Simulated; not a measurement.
# A bilayer of two PtSe₂ sheets of the 1T type: two sheets slid over each other

Method: DFT PBE+D3(BJ), scalar-relativistic, plane waves, PAW.

### Step 1. The system as given

It takes space group P-3m1 (No. 164, trigonal). Conventional cell: a = 3.489 Å, b = 3.489 Å, c = 32.000 Å, α = 90.00°, β = 90.00°, γ = 120.00°. Around Pt (site symmetry -3m) lie 6 Se at 2.50 Å. Se (site symmetry 3m) has 3 Pt at 2.50 Å as nearest neighbours.

Coordinates:

```xyz
3
Lattice="3.4885 0.0000 0.0000 -1.7443 3.0212 0.0000 0.0000 0.0000 32.0000" Properties=species:S:1:pos:R:3 pbc="T T T"
Pt    0.0000    0.0000   16.0000
Se    0.0000    2.0141   17.4794
Se    1.7443    1.0071   14.5206
```

### Step 7. Plan of the scan

Atoms count from 1 in the order of the input.

The upper layer of a bilayer is slid over the lower one; relaxed at each slide: nothing; the origin of the map has Se6 above Se2; the distance between the facing planes is held at 3.41 Å.

The axes are (1) slide of the upper layer along the first cell vector, from Se6 above Se2: 6 values from 0.000 to 0.833, periodic; (2) slide of the upper layer along the second cell vector, from Se6 above Se2: 6 values from 0.000 to 0.833, periodic.

Nothing else is relaxed. Points are written as (first, second).

The two vectors of the plane (Å): (3.706, 0.000, 0.000); (-1.853, 3.210, 0.000).

(The set-up runs are not shown.)

### Step 8. Grid point (0/6, 0/6) of the map's two axes

Input file input.yaml:

```yaml
crystal:
  lattice:
    - [3.7061792354, 0.0, 0.0]
    - [-1.8530896177, 3.2096453688, 0.0]
    - [0.0, 0.0, 22.8002039936]
  atoms:
    - { symbol: Pt, position: [0.0, 0.0, 0.2554824071] }
    - { symbol: Se, position: [0.3333333333, 0.6666666667, 0.313598159] }
    - { symbol: Se, position: [0.6666666667, 0.3333333333, 0.1973666552] }
    - { symbol: Pt, position: [-0.3333333333, 0.3333333333, 0.5212739763] }
    - { symbol: Se, position: [0.0, 1.0, 0.5793897281] }
    - { symbol: Se, position: [0.3333333333, 0.6666666667, 0.4631582244] }
basis:
  ecutwfc: 420
kpoints:
  mp_grid: { grid: [9, 9, 1] }
hamiltonian:
  xc: pbe
  dispersion: d3bj
scf:
  occupations: { method: gaussian, width: 0.05 }
output:
  forces: true
  eigenvalues: true
efield:
  axis: 3
  dipole_correction: true
  ramp_width: 0.04
```

Started as:

```console
$ dft run input.yaml --threads 1 --pin off --max-ram 3072MiB --backend cpu --events-out ev --progress --plain --runs-dir out
```

What time and memory should one allow on 1 thread of Arm Neoverse V2, shared host?

About 18 s, with a peak of 0.49 GiB.
